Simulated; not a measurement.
# In2B3: one candidate structure, part 2 of 3

Aim: relax In2B3 from this start, Ga3Ni2 type (P-3m1, No. 164), and see where it ends.

DFT PBE, scalar-relativistic, plane waves, PAW.

## Step 3: A loose first relaxation

input.yaml reads:

```yaml
crystal:
  lattice:
    - [3.9646899485, 0.0, 0.0]
    - [-1.9823449743, 3.4335222135, 0.0]
    - [0.0, 0.0, 4.7869974887]
  atoms:
    - { symbol: In, position: [0.3333333333, 0.6666666667, 0.138] }
    - { symbol: In, position: [0.6666666667, 0.3333333333, 0.862] }
    - { symbol: B, position: [0.0, 0.0, 0.0] }
    - { symbol: B, position: [0.3333333333, 0.6666666667, 0.625] }
    - { symbol: B, position: [0.6666666667, 0.3333333333, 0.375] }
basis:
  ecutwfc: 420
kpoints:
  mp_grid: { grid: [6, 6, 4] }
hamiltonian:
  xc: pbe
scf:
  occupations: { method: gaussian, width: 0.1 }
  lower_state_search: "off"
output:
  forces: true
  stress: true
  eigenvalues: true
relax:
  adjacent_minimum: "off"
  f_tol: 0.04
  max_steps: 70
  cell: { stress_tol: 0.4 }
```

On the command line:

```
$ dft run input.yaml --threads 1 --pin off --max-ram 2560MiB --backend cpu --events-out ev --progress --plain --runs-dir out
```

What it wrote:

```text
Warning: RAYON_NUM_THREADS=1 ignored (pool sized by the plan → 1); use --threads N
Engine: dft, aarch64-unknown-linux-gnu
Pseudopotentials: kind: paw
Pseudopotential: In, paw, valence charge 13, recommended cutoff 420 eV (normal), In.paw
Pseudopotential: B, paw, valence charge 3, recommended cutoff 420 eV (normal), B.paw
Functional definition: PBE
  parameter kappa = 0.804
  parameter beta = 0.06672455060314922
  exchange = pbe_x(kappa = kappa, mu = beta*pi^2/3)
  correlation = pbe_c(beta = beta)
Crystal: 5 atoms, lattice volume = 65.165 Å³
Basis set: ecut = 420 eV, 1287 PW (Γ), exchange–correlation on 54×54×64 points (8 copies of the dense FFT grid, shifted against one another)
Bands: 23, of which v1, the nominal top of the filled ones, is band 18 counted from 1 (17 counted from 0)
Symmetry: 12 space group operations
Space group: P-3m1 (ITA 164), of the structure as read, at distance tolerance 4.0e-5 Å
k-points: 24 of 144
Non-local potential: In, projectors of the file, l = 0: 2, l = 1: 2, l = 2: 2, l = 3: 2
Non-local potential: B, projectors of the file, l = 0: 2, l = 1: 2, l = 2: 1
PAW form: soft (Blöchl's): semilocal exchange-correlation on the pseudo side does not see the compensation charge
PAW one-centre angular grid: In, 590 points (default); XC on 64 Gauss nodes
PAW one-centre angular grid: B, 110 points (default); XC on 64 Gauss nodes
Initial density: superposition of atomic densities (neutral atoms: chi_scale 0, normalization atom), corrected by the library's trained network
Initial wavefunctions: pseudopotential atomic-orbital guess
Functional: x = pbe(κ = 0.804, μ = 0.2195149727645171), c = pbe(β = 0.06672455060314922)
SCF iter   1: F=—  HF=-11652.618616 eV  |F-HF|=—  |Δ(HF+E_count)|=         —  Δρ=5.30e-3  dr2=3.58e-2  ethr=1.77e-3  ⟨swp⟩=5.9  Hψ=2575  notcnv=0
preconditioner: auto → Kerker (q_TF=auto, 2.460 Å⁻¹)  [metal: Δε(μ)=0.025 eV  Ē_g=13.454 eV  σ=0.100 eV  W_gap=0.14  n_scr=20 (ndim 8)  ℏωp=27.2 eV  f_vac=0.003  D(μ)=3.85/eV (n_scr^D=40)]
SCF iter   2: F=—  HF=-11652.611840 eV  |F-HF|=—  |Δ(HF+E_count)|=   6.78e-3  Δρ=3.16e-3  dr2=1.17e-2  ethr=1.02e-4  ⟨swp⟩=1.0  Hψ=746  notcnv=0
SCF iter   3: F=—  HF=-11652.608844 eV  |F-HF|=—  |Δ(HF+E_count)|=   3.00e-3  Δρ=4.26e-4  dr2=2.39e-4  ethr=3.35e-5  ⟨swp⟩=2.0  Hψ=717  notcnv=0
SCF iter   4: F=—  HF=-11652.608797 eV  |F-HF|=—  |Δ(HF+E_count)|=   4.69e-5  Δρ=1.44e-4  dr2=2.12e-5  ethr=6.82e-7  ⟨swp⟩=2.5  Hψ=907  notcnv=0
SCF iter   5: F=—  HF=-11652.608809 eV  |F-HF|=—  |Δ(HF+E_count)|=   1.18e-5  Δρ=4.02e-5  dr2=1.78e-6  ethr=6.07e-8  ⟨swp⟩=2.4  Hψ=881  notcnv=0  defer=1
SCF iter   6: F=—  HF=-11652.608809 eV  |F-HF|=—  |Δ(HF+E_count)|=   1.04e-8  Δρ=1.58e-5  dr2=2.97e-7  ethr=5.09e-9  ⟨swp⟩=2.9  Hψ=985  notcnv=0  defer=1
SCF iter   7: F=-11652.608809 eV  HF=-11652.608809 eV  |F-HF|=5.78e-8  |Δ(HF+E_count)|=   9.73e-8  Δρ=6.26e-6  dr2=3.84e-8  ethr=2.86e-10  ⟨swp⟩=7.6  Hψ=2441  notcnv=0
SCF 1 converged in 7 iterations: F = -11652.608809 eV  dr2 = 3.84e-8
relax step   1: F+E_penalty+E_count = -11652.60880872 eV  Δ(F+E_penalty+E_count) = +0.000e0 eV  max|allowed force component| = 4.081e0 eV/Å  Δτ_max = 0.0000 Å  P = +28.310 GPa  Ω = 65.165 Å³  (7 SCF iters, dr2 threshold 1.00e-7 eV, accepted)
Crystal: 5 atoms, lattice volume = 73.053 Å³
Basis set: ecut = 420 eV, 1409 PW (Γ), exchange–correlation on 54×54×64 points (8 copies of the dense FFT grid, shifted against one another)
Initial density: handed on by an earlier stage of this run
Initial wavefunctions: those handed on with the density
iter 1 solved again at ethr=8.93e-4 eV; its pass at ethr=3.10e-3 eV (dr2=3.12e-1 eV) is discarded
SCF iter   1: F=—  HF=-11654.340313 eV  |F-HF|=—  |Δ(HF+E_count)|=         —  Δρ=1.83e-2  dr2=3.13e-1  ethr=8.93e-4  ⟨swp⟩=1.0  Hψ=3693  notcnv=0
preconditioner: auto → LDOS  [metal: Δε(μ)=0.037 eV  Ē_g=13.043 eV  σ=0.100 eV  W_gap=0.20  n_scr=20 (ndim 8)  ℏωp=25.7 eV  f_vac=0.010  D(μ)=2.64/eV (n_scr^D=22)  β→1.0]
SCF iter   2: F=—  HF=-11654.276072 eV  |F-HF|=—  |Δ(HF+E_count)|=   6.42e-2  Δρ=9.97e-3  dr2=8.53e-2  ethr=8.93e-4  ⟨swp⟩=2.0  Hψ=1105  notcnv=0
preconditioner: auto → Kerker (q_TF=auto, 2.413 Å⁻¹)  [metal: Δε(μ)=0.070 eV  Ē_g=12.798 eV  σ=0.100 eV  W_gap=0.38  n_scr=20 (ndim 8)  ℏωp=25.7 eV  f_vac=0.010  D(μ)=2.38/eV (n_scr^D=20)  β→0.5]
SCF iter   3: F=—  HF=-11654.250236 eV  |F-HF|=—  |Δ(HF+E_count)|=   2.58e-2  Δρ=2.75e-3  dr2=7.63e-3  ethr=2.44e-4  ⟨swp⟩=2.0  Hψ=1089  notcnv=0  defer=1
SCF iter   4: F=—  HF=-11654.248841 eV  |F-HF|=—  |Δ(HF+E_count)|=   1.39e-3  Δρ=7.10e-4  dr2=4.57e-4  ethr=2.18e-5  ⟨swp⟩=2.8  Hψ=960  notcnv=0  defer=1
SCF iter   5: F=—  HF=-11654.248877 eV  |F-HF|=—  |Δ(HF+E_count)|=   3.60e-5  Δρ=1.27e-4  dr2=1.30e-5  ethr=1.31e-6  ⟨swp⟩=2.1  Hψ=743  notcnv=0  defer=1
SCF iter   6: F=—  HF=-11654.248894 eV  |F-HF|=—  |Δ(HF+E_count)|=   1.71e-5  Δρ=4.05e-5  dr2=2.45e-6  ethr=3.71e-8  ⟨swp⟩=2.0  Hψ=722  notcnv=0  defer=1
SCF iter   7: F=-11654.248898 eV  HF=-11654.248898 eV  |F-HF|=4.64e-8  |Δ(HF+E_count)|=   3.72e-6  Δρ=1.27e-5  dr2=3.33e-7  ethr=1.43e-9  ⟨swp⟩=6.0  Hψ=2482  notcnv=0
SCF 2 converged in 7 iterations: F = -11654.248898 eV  dr2 = 3.33e-7
relax step   2: F+E_penalty+E_count = -11654.24889820 eV  Δ(F+E_penalty+E_count) = -1.640e0 eV  max|allowed force component| = 1.123e0 eV/Å  Δτ_max = 0.1446 Å  P = +8.070 GPa  Ω = 73.053 Å³  energy of the carried Pulay correction = -7.431e-3 eV  (7 SCF iters, dr2 threshold 5.00e-7 eV, accepted)
Crystal: 5 atoms, lattice volume = 75.519 Å³
Basis set: ecut = 420 eV, 1433 PW (Γ), exchange–correlation on 54×54×64 points (8 copies of the dense FFT grid, shifted against one another)
iter 1 solved again at ethr=1.64e-4 eV; its pass at ethr=3.10e-3 eV (dr2=5.72e-2 eV) is discarded
SCF iter   1: F=—  HF=-11654.809707 eV  |F-HF|=—  |Δ(HF+E_count)|=         —  Δρ=8.86e-3  dr2=5.74e-2  ethr=1.64e-4  ⟨swp⟩=1.0  Hψ=3578  notcnv=0
preconditioner: auto → Kerker (q_TF=auto, 2.400 Å⁻¹)  [metal: Δε(μ)=0.093 eV  Ē_g=12.665 eV  σ=0.100 eV  W_gap=0.43  n_scr=22 (ndim 8)  ℏωp=25.3 eV  f_vac=0.006  D(μ)=1.46/eV (n_scr^D=8)]
SCF iter   2: F=—  HF=-11654.797787 eV  |F-HF|=—  |Δ(HF+E_count)|=   1.19e-2  Δρ=4.05e-3  dr2=8.24e-3  ethr=1.64e-4  ⟨swp⟩=2.0  Hψ=854  notcnv=0
SCF iter   3: F=—  HF=-11654.796252 eV  |F-HF|=—  |Δ(HF+E_count)|=   1.54e-3  Δρ=9.87e-4  dr2=5.25e-4  ethr=2.36e-5  ⟨swp⟩=2.7  Hψ=977  notcnv=0
SCF iter   4: F=—  HF=-11654.796235 eV  |F-HF|=—  |Δ(HF+E_count)|=   1.62e-5  Δρ=1.19e-4  dr2=9.83e-6  ethr=1.50e-6  ⟨swp⟩=2.7  Hψ=834  notcnv=0
SCF iter   5: F=—  HF=-11654.796293 eV  |F-HF|=—  |Δ(HF+E_count)|=   5.80e-5  Δρ=2.95e-5  dr2=6.11e-7  ethr=2.81e-8  ⟨swp⟩=2.6  Hψ=975  notcnv=0
SCF iter   6: F=-11654.796294 eV  HF=-11654.796294 eV  |F-HF|=5.98e-9  |Δ(HF+E_count)|=   2.57e-7  Δρ=8.44e-6  dr2=6.97e-8  ethr=1.43e-9  ⟨swp⟩=5.0  Hψ=2227  notcnv=0
SCF 3 converged in 6 iterations: F = -11654.796294 eV  dr2 = 6.97e-8
relax step   3: F+E_penalty+E_count = -11654.79629364 eV  Δ(F+E_penalty+E_count) = -5.474e-1 eV  max|allowed force component| = 3.401e-1 eV/Å  Δτ_max = 0.0958 Å  P = +3.179 GPa  Ω = 75.519 Å³  energy of the carried Pulay correction = -9.583e-3 eV  (6 SCF iters, dr2 threshold 5.00e-7 eV, accepted)
[... from here on, the SCF cycles and remarks between the steps are left out ...]
relax step   4: F+E_penalty+E_count = -11655.19805208 eV  Δ(F+E_penalty+E_count) = -4.018e-1 eV  max|allowed force component| = 2.187e-2 eV/Å  Δτ_max = 0.0611 Å  P = +0.906 GPa  Ω = 76.220 Å³  energy of the carried Pulay correction = -1.018e-2 eV  (6 SCF iters, dr2 threshold 5.00e-7 eV, accepted)
relax step   5: F+E_penalty+E_count = -11655.59841558 eV  Δ(F+E_penalty+E_count) = -4.004e-1 eV  max|allowed force component| = 4.524e-1 eV/Å  Δτ_max = 0.0444 Å  P = -1.228 GPa  Ω = 76.274 Å³  energy of the carried Pulay correction = -1.023e-2 eV  (6 SCF iters, dr2 threshold 5.00e-7 eV, accepted)
relax step   6: F+E_penalty+E_count = -11656.15183824 eV  Δ(F+E_penalty+E_count) = -5.534e-1 eV  max|allowed force component| = 9.481e-1 eV/Å  Δτ_max = 0.0878 Å  P = -3.079 GPa  Ω = 74.634 Å³  energy of the carried Pulay correction = -8.819e-3 eV  (6 SCF iters, dr2 threshold 5.00e-7 eV, accepted)
relax step   7: F+E_penalty+E_count = -11656.90529460 eV  Δ(F+E_penalty+E_count) = -7.535e-1 eV  max|allowed force component| = 1.411e0 eV/Å  Δτ_max = 0.1093 Å  P = -4.558 GPa  Ω = 72.335 Å³  energy of the carried Pulay correction = -6.789e-3 eV  (6 SCF iters, dr2 threshold 5.00e-7 eV, accepted)
relax step   8: F+E_penalty+E_count = -11657.75720894 eV  Δ(F+E_penalty+E_count) = -8.519e-1 eV  max|allowed force component| = 1.065e0 eV/Å  Δτ_max = 0.1296 Å  P = -4.805 GPa  Ω = 69.564 Å³  energy of the carried Pulay correction = -4.250e-3 eV  (7 SCF iters, dr2 threshold 5.00e-7 eV, accepted)
relax step   9: F+E_penalty+E_count = -11658.13799516 eV  Δ(F+E_penalty+E_count) = -3.808e-1 eV  max|allowed force component| = 1.460e0 eV/Å  Δτ_max = 0.1581 Å  P = +4.214 GPa  Ω = 64.364 Å³  energy of the carried Pulay correction = +8.042e-4 eV  (9 SCF iters, dr2 threshold 5.00e-7 eV, accepted)
relax step  10: F+E_penalty+E_count = -11658.23473513 eV  Δ(F+E_penalty+E_count) = -9.674e-2 eV  max|allowed force component| = 4.640e-1 eV/Å  Δτ_max = 0.0642 Å  P = -1.253 GPa  Ω = 64.974 Å³  energy of the carried Pulay correction = +1.904e-4 eV  (7 SCF iters, dr2 threshold 5.00e-7 eV, accepted)
relax step  11: F+E_penalty+E_count = -11658.25164982 eV  Δ(F+E_penalty+E_count) = -1.691e-2 eV  max|allowed force component| = 7.739e-3 eV/Å  Δτ_max = 0.0123 Å  P = +0.880 GPa  Ω = 64.478 Å³  energy of the carried Pulay correction = +6.895e-4 eV  (7 SCF iters, dr2 threshold 5.00e-7 eV, accepted)
relax step  12: F+E_penalty+E_count = -11658.24179563 eV  Δ(F+E_penalty+E_count) = +9.854e-3 eV  max|allowed force component| = 2.293e-1 eV/Å  Δτ_max = 0.0122 Å  P = -1.677 GPa  Ω = 64.987 Å³  energy of the carried Pulay correction = +1.778e-4 eV  (6 SCF iters, dr2 threshold 5.00e-7 eV, rejected (line search))
relax step  13: F+E_penalty+E_count = -11658.25240081 eV  Δ(F+E_penalty+E_count) = -7.510e-4 eV  max|allowed force component| = 4.979e-3 eV/Å  Δτ_max = 0.0016 Å  P = +0.061 GPa  Ω = 64.715 Å³  energy of the carried Pulay correction = +4.511e-4 eV  (7 SCF iters, accepted)
relax step  14: F+E_penalty+E_count = -11658.88050971 eV  Δ(F+E_penalty+E_count) = -6.281e-1 eV  max|allowed force component| = 1.149e-1 eV/Å  Δτ_max = 0.0000 Å  P = +8.986 GPa  Ω = 64.715 Å³  stress off target by 2.56e1 GPa  SCF on the basis re-selected at this cell (its energy is not comparable with the rows above)  (6 SCF iters)
relax step  15: F+E_penalty+E_count = -11659.03848451 eV  Δ(F+E_penalty+E_count) = -1.580e-1 eV  max|allowed force component| = 8.310e-2 eV/Å  Δτ_max = 0.0105 Å  P = +6.967 GPa  Ω = 65.476 Å³  energy of the carried Pulay correction = -8.660e-4 eV  (6 SCF iters, dr2 threshold 5.00e-7 eV, accepted)
relax step  16: F+E_penalty+E_count = -11659.20253921 eV  Δ(F+E_penalty+E_count) = -1.641e-1 eV  max|allowed force component| = 9.420e-2 eV/Å  Δτ_max = 0.0148 Å  P = +4.642 GPa  Ω = 66.562 Å³  energy of the carried Pulay correction = -2.096e-3 eV  (6 SCF iters, dr2 threshold 5.00e-7 eV, accepted)
relax step  17: F+E_penalty+E_count = -11659.30499323 eV  Δ(F+E_penalty+E_count) = -1.025e-1 eV  max|allowed force component| = 1.391e-1 eV/Å  Δτ_max = 0.0149 Å  P = +0.907 GPa  Ω = 68.369 Å³  energy of the carried Pulay correction = -4.049e-3 eV  (6 SCF iters, dr2 threshold 5.00e-7 eV, accepted)
relax step  18: F+E_penalty+E_count = -11659.31203012 eV  Δ(F+E_penalty+E_count) = -7.037e-3 eV  max|allowed force component| = 7.884e-2 eV/Å  Δτ_max = 0.0021 Å  P = +0.227 GPa  Ω = 68.676 Å³  energy of the carried Pulay correction = -4.401e-3 eV  (6 SCF iters, dr2 threshold 5.00e-7 eV, accepted)
relax step  19: F+E_penalty+E_count = -11659.31408125 eV  Δ(F+E_penalty+E_count) = -2.051e-3 eV  max|allowed force component| = 5.535e-2 eV/Å  Δτ_max = 0.0070 Å  P = -0.079 GPa  Ω = 68.654 Å³  energy of the carried Pulay correction = -4.408e-3 eV  (6 SCF iters, dr2 threshold 5.00e-7 eV, accepted)
relax step  20: F+E_penalty+E_count = -11659.31465532 eV  Δ(F+E_penalty+E_count) = -5.741e-4 eV  max|allowed force component| = 4.332e-2 eV/Å  Δτ_max = 0.0066 Å  P = -0.102 GPa  Ω = 68.575 Å³  energy of the carried Pulay correction = -4.357e-3 eV  (6 SCF iters, dr2 threshold 1.91e-7 eV, accepted)
relax step  21: F+E_penalty+E_count = -11659.31475952 eV  Δ(F+E_penalty+E_count) = -1.042e-4 eV  max|allowed force component| = 2.278e-2 eV/Å  Δτ_max = 0.0025 Å  P = -0.005 GPa  Ω = 68.571 Å³  energy of the carried Pulay correction = -4.349e-3 eV  (4 SCF iters, dr2 threshold 1.17e-7 eV, accepted)
Basis set: ecut = 420 eV, 1357 PW (Γ), exchange–correlation on 48×48×100 points (8 copies of the dense FFT grid, shifted against one another)
iter 1 solved again at ethr=6.88e-7 eV; its pass at ethr=3.10e-3 eV (dr2=2.41e-4 eV) is discarded
SCF iter   1: F=—  HF=-11659.321265 eV  |F-HF|=—  |Δ(HF+E_count)|=         —  Δρ=2.44e-4  dr2=5.71e-6  ethr=6.88e-7  ⟨swp⟩=2.2  Hψ=3780  notcnv=0
preconditioner: auto → Kerker (q_TF=auto, 2.439 Å⁻¹)  [metal: Δε(μ)=0.085 eV  Ē_g=14.142 eV  σ=0.100 eV  W_gap=0.40  n_scr=22 (ndim 8)  ℏωp=26.5 eV  f_vac=0.000  D(μ)=1.34/eV (n_scr^D=4)]
SCF iter   2: F=—  HF=-11659.321291 eV  |F-HF|=—  |Δ(HF+E_count)|=   2.62e-5  Δρ=1.32e-4  dr2=1.62e-6  ethr=1.63e-8  ⟨swp⟩=3.0  Hψ=1018  notcnv=0
SCF iter   3: F=—  HF=-11659.321306 eV  |F-HF|=—  |Δ(HF+E_count)|=   1.47e-5  Δρ=1.23e-5  dr2=2.90e-8  ethr=4.63e-9  ⟨swp⟩=2.5  Hψ=908  notcnv=0
SCF iter   4: F=-11659.321306 eV  HF=-11659.321306 eV  |F-HF|=3.71e-10  |Δ(HF+E_count)|=   5.70e-8  Δρ=2.23e-6  dr2=3.12e-9  ethr=9.14e-12  ⟨swp⟩=5.6  Hψ=2288  notcnv=0
SCF 22 converged in 4 iterations: F = -11659.321306 eV  dr2 = 3.12e-9
relax step  22: F+E_penalty+E_count = -11659.32130626 eV  Δ(F+E_penalty+E_count) = -6.547e-3 eV  max|allowed force component| = 2.078e-2 eV/Å  Δτ_max = 0.0000 Å  P = +0.042 GPa  Ω = 68.571 Å³  stress off target by 2.04e-1 GPa  SCF on the basis re-selected at this cell (its energy is not comparable with the rows above)  (4 SCF iters)
basis re-selected at this cell: Δ(F+E_penalty+E_count) = -6.547e-3 eV, ΔP = +0.048 GPa vs the last step (what re-selecting the basis moved, of the pressure what is left beyond the Pulay correction that the steps carried, after the strain that the cell walked since its last selection, with what the two solves' SCF thresholds leave and, on support functions, any second-order correction that the steps lacked; it is no measure of the basis error at this ecutwfc). The dense FFT grid was sized anew with the basis: this SCF ran on 24×24×50 points, the steps before it on 24×24×45, so part of this shift can come from that change (see relax.cell in the input reference). This SCF's stress stands 2.04e-1 GPa from its target on what of the cell is left free (relax.cell.stress_tol is 4.00e-1 GPa) and its largest allowed force component is 2.08e-2 eV/Å (relax.f_tol is 4.00e-2 eV/Å): within both
SCF converged after 4 iterations
Free energy (F): -11659.321306 eV
Harris-Foulkes:  -11659.321306 eV  (|F-HF|=3.71e-10)
Internal energy: -11659.314611 eV  (E = F + TS)
E sigma→0 (E₀):  -11659.317959 eV
Entropy (-TS):   -0.006695 eV (-1.339 meV/atom)
Fermi energy:    11.138950 eV
--- Per-component energies (eV) ---
  E_band       = 17.055012
  E_kinetic    = 621.802970
  E_local      = -2237.608508  (includes V_loc(G=0)·N_el)
  E_nonlocal   = 770.936726
  E_hartree    = 893.667939
  E_xc         = -524.178130
  E_vxc        = -309.663175  (∫ρ·V_xc dr)
  E_paw        = -8546.177136  (= ΣΔE_a)
  E_vpaw       = -615.748014  (= ΣTr[D̂ρ^β])
  E_aug_tail   = 0.000043  (compensation charges beyond the density's cutoff)
  E_ewald      = -2637.758517
  E_smearing   = -0.006695  (= −TS)
  E_closure    = -0.000000  (closes the sum)
  Σ components = -11659.321306   (vs F -11659.321306, Δ=0.00e0)
--- Forces (eV/Å), atoms counted from 1 ---
  atom   1  In     0.00000000    -0.00000000    -0.00879572
  atom   2  In     0.00000000     0.00000000     0.00879572
  atom   3  B     -0.00000000     0.00000000     0.00000000
  atom   4  B      0.00000000    -0.00000000     0.02078480
  atom   5  B     -0.00000000     0.00000000    -0.02078480
  max |Σ_I F_I| component: 1.39e-17 eV/Å
--- Stress (GPa, compression-positive) ---
       -0.038118       0.000000       0.000000
       -0.000000      -0.038118      -0.000000
        0.000000      -0.000000       0.203519
  P = ⅓ Tr σ = 0.0424 GPa (0.424 kbar)
--- Band table (eV; the first three rows and the last of 24) ---
  k-point 0: bands = ["-4.0101", "-3.9516", "-3.8793", "-3.8793", "-3.8342", "-3.8342", "-3.6459", "-3.6459", "-3.5817", "-3.5817", "-1.2094", "0.9211", "2.1891", "8.4385", "11.0871", "11.3164", "11.3164", "13.2036", "13.2036", "16.8322", "17.4145", "17.4145", "17.4452"]
  k-point 1: bands = ["-4.0092", "-3.9469", "-3.8802", "-3.8802", "-3.8343", "-3.8343", "-3.6425", "-3.6425", "-3.5843", "-3.5843", "-1.0549", "0.2083", "3.2418", "7.0297", "11.3054", "11.3054", "12.6072", "13.2369", "13.2369", "16.7738", "17.1347", "17.3715", "17.3715"]
  k-point 2: bands = ["-4.0084", "-3.9421", "-3.8810", "-3.8810", "-3.8343", "-3.8343", "-3.6388", "-3.6388", "-3.5871", "-3.5871", "-0.6275", "-0.5296", "4.9925", "5.0501", "11.2945", "11.2945", "13.2705", "13.2705", "14.3832", "15.7283", "16.7635", "17.3263", "17.3263"]
  k-point 23: bands = ["-4.0261", "-3.8882", "-3.8882", "-3.7920", "-3.7331", "-3.7331", "-3.7122", "-3.6858", "-3.6415", "-3.6415", "4.1514", "4.1514", "5.0092", "6.0518", "6.0518", "6.5022", "9.5226", "10.3633", "10.3633", "12.0586", "12.0586", "14.2956", "18.9308"]
--- Relaxed structure (20 steps of the walk, 19 accepted, 2 SCFs on fresh bases) ---
  F+E_penalty+E_count = -11659.32130626 eV   max|allowed force component| = 2.078e-2 eV/Å   (the final SCF, on the basis selected at the relaxed cell)
  cell:  # Å, volume = 68.5711 Å³
    - [3.284176765127418, 2.391259667424082e-11, 4.598433087398508e-17]
    - [-1.642088382584418, 2.844180509106988, 3.8664661414727045e-28]
    - [5.552183885063438e-17, 3.2055548607394857e-17, 7.341038681726944]
  atoms:
    - { symbol: In, position: [0.3333333333333333, 0.6666666666666666, 0.20275535352400925] }
    - { symbol: In, position: [0.6666666666666665, 0.3333333333333333, 0.7972446464759909] }
    - { symbol: B, position: [-7.2852929700212245e-34, -1.416322017736318e-34, 5.798117855952014e-19] }
    - { symbol: B, position: [0.3333333333333333, 0.6666666666666666, 0.5124645242056537] }
    - { symbol: B, position: [0.6666666666666665, 0.3333333333333333, 0.4875354757943466] }
```

Run time: 55 s. Hardware: 1 thread of Arm Neoverse V1, shared host; peak memory 0.35 GiB.

Step by step:

| step | E - E(step 1) (eV/cell) | largest force component (eV/Å) | pressure (GPa) | volume (Å³) |
| --- | --- | --- | --- | --- |
| 1 | 0.0000 | 4.0806 | 28.31 | 65.16 |
| 2 | -1.6401 | 1.1228 | 8.07 | 73.05 |
| 3 | -2.1875 | 0.3401 | 3.18 | 75.52 |
| 4 | -2.5892 | 0.0219 | 0.91 | 76.22 |
| 5 | -2.9896 | 0.4524 | -1.23 | 76.27 |
| 6 | -3.5430 | 0.9481 | -3.08 | 74.63 |
| 7 | -4.2965 | 1.4107 | -4.56 | 72.33 |
| 8 | -5.1484 | 1.0649 | -4.81 | 69.56 |
| 9 | -5.5292 | 1.4598 | 4.21 | 64.36 |
| 10 | -5.6259 | 0.4640 | -1.25 | 64.97 |
| 11 | -5.6428 | 0.0077 | 0.88 | 64.48 |
| 12 | -5.6330 | 0.2293 | -1.68 | 64.99 |
| 13 | -5.6436 | 0.0050 | 0.06 | 64.71 |
| 14 | -6.2717 | 0.1149 | 8.99 | 64.71 |
| 15 | -6.4297 | 0.0831 | 6.97 | 65.48 |
| 16 | -6.5937 | 0.0942 | 4.64 | 66.56 |
| 17 | -6.6962 | 0.1391 | 0.91 | 68.37 |
| 18 | -6.7032 | 0.0788 | 0.23 | 68.68 |
| 19 | -6.7053 | 0.0553 | -0.08 | 68.65 |
| 20 | -6.7058 | 0.0433 | -0.10 | 68.58 |
| 21 | -6.7060 | 0.0228 | -0.01 | 68.57 |
| 22 | -6.7125 | 0.0208 | 0.04 | 68.57 |

Step 1 is the start. Steps 14, 22 each repeat the geometry before them on a plane-wave basis chosen anew, so the energy can jump there without any move. Step 12 was tried and not accepted.

|  | before | after | change |
| --- | --- | --- | --- |
| a (Å) | 3.965 | 3.284 | -17.2 % |
| b (Å) | 3.965 | 3.284 | -17.2 % |
| c (Å) | 4.787 | 7.341 | +53.4 % |
| volume (Å³/atom) | 13.03 | 13.71 | +5.2 % |
| shortest distance (Å) | 2.331 | 1.905 | -18.3 % |
| space group (0.01 Å) | P-3m1 | P-3m1 | same |

The run keeps the 12 symmetry operations of the start, so it could not have lowered the symmetry.

[end of part 2 of 3]
